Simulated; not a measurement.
**Li2AgPd: a trial structure relaxed**

Aim: relax a trial structure of Li2AgPd and see where it ends.

Computed with an electronic-structure code (DFT PBE, scalar-relativistic, plane waves, PAW, unless a step's input says otherwise).

## 1. The structure to begin with

The structure is tetragonal, space group P4mm (No. 99). The conventional cell has a = 3.324 Å, b = 3.324 Å, c = 5.642 Å, α = 90.00°, β = 90.00°, γ = 90.00°. Around Li (site symmetry 2mm) lie 2 Pd at 2.35 Å and 4 Li at 2.35 Å and 2 Ag at 2.42 Å. Ag (site symmetry 4mm) is surrounded by 1 Pd at 2.22 Å and 4 Li at 2.42 Å. Around Pd (site symmetry 4mm) lie 1 Ag at 2.22 Å and 4 Li at 2.35 Å.

Structure file:

```cif
data_structure
_symmetry_space_group_name_H-M 'P 1'
_symmetry_Int_Tables_number 1
_cell_length_a 3.3239
_cell_length_b 3.3239
_cell_length_c 5.6423
_cell_angle_alpha 90.000
_cell_angle_beta 90.000
_cell_angle_gamma 90.000
_cell_volume 62.34
loop_
_atom_site_label
_atom_site_type_symbol
_atom_site_fract_x
_atom_site_fract_y
_atom_site_fract_z
_atom_site_occupancy
Li1 Li 0.00000 0.50000 0.11609 1
Li2 Li 0.50000 0.00000 0.11609 1
Ag1 Ag 0.00000 0.00000 0.42866 1
Pd1 Pd 0.00000 0.00000 0.82178 1
```

The cell is invented: random cell by space group and Wyckoff sites (P4mm, No. 99). Its size is a rough estimate.

## 2. Probe: one point on a coarse mesh

File input.yaml:

```yaml
crystal:
  lattice:
    - [3.32390423, 0.0, 0.0]
    - [0.0, 3.32390423, 0.0]
    - [0.0, 0.0, 5.64231383]
  atoms:
    - { symbol: Li, position: [0.0, 0.5, 0.116091] }
    - { symbol: Li, position: [0.5, 0.0, 0.116091] }
    - { symbol: Ag, position: [0.0, 0.0, 0.42866347] }
    - { symbol: Pd, position: [0.0, 0.0, 0.82177951] }
basis:
  ecutwfc: 420
kpoints:
  mp_grid: { grid: [6, 6, 4] }
hamiltonian:
  xc: pbe
scf:
  occupations: { method: gaussian, width: 0.1 }
  lower_state_search: "off"
output:
  forces: true
  stress: true
  eigenvalues: true
```

Launch:

```
> dft run input.yaml --threads 1 --pin off --max-ram 2560MiB --backend cpu --events-out ev --progress --plain --runs-dir out
```

The program printed, shortened:

```text
Warning: RAYON_NUM_THREADS=1 ignored (pool sized by the plan → 1); use --threads N
[...]
Pseudopotentials: kind: paw
Pseudopotential: Li, paw, valence charge 3, recommended cutoff 420 eV (normal), Li.paw
Pseudopotential: Ag, paw, valence charge 19, recommended cutoff 420 eV (normal), Ag.paw
Pseudopotential: Pd, paw, valence charge 18, recommended cutoff 420 eV (normal), Pd.paw
Functional definition: PBE
[...]
Crystal: 4 atoms, lattice volume = 62.338 Å³
Basis set: ecut = 420 eV, 1243 PW (Γ), exchange–correlation on 48×48×80 points (8 copies of the dense FFT grid, shifted against one another)
Bands: 26, of which v1, the nominal top of the filled ones, is band 22 counted from 1 (21 counted from 0)
Symmetry: 8 space group operations
[...]
SCF converged after 8 iterations
Free energy (F): -14970.569927 eV
[...]
E sigma→0 (E₀):  -14970.566199 eV
Entropy (-TS):   -0.007456 eV (-1.864 meV/atom)
Fermi energy:    9.895540 eV
[...]
--- Forces (eV/Å), atoms counted from 1 ---
  atom   1  Li     0.00000000     0.00000000    -0.13446367
  atom   2  Li     0.00000000     0.00000000    -0.13446367
  atom   3  Ag     0.00000000     0.00000000    -4.45814924
  atom   4  Pd    -0.00000000     0.00000000     4.72707967
[...]
--- Stress (GPa, compression-positive) ---
        7.045742       0.000000       0.000000
        0.000000       7.045742       0.000000
       -0.000000       0.000000      39.853481
  P = ⅓ Tr σ = 17.9817 GPa (179.817 kbar)
--- Band table (eV; the first three rows and the last of 30) ---
[... band rows left out ...]
[...]
```

Run time: 2.5 s. Hardware: 1 thread of Intel Xeon Platinum 8488C (Sapphire Rapids), shared host; peak memory 0.42 GiB.

From the probe: pressure 18.0 GPa, largest force 4.73 eV/Å, gap on this mesh none (metal). A guess like this is first relaxed loosely on the coarse mesh.

(Continued in part 2 of 3.)
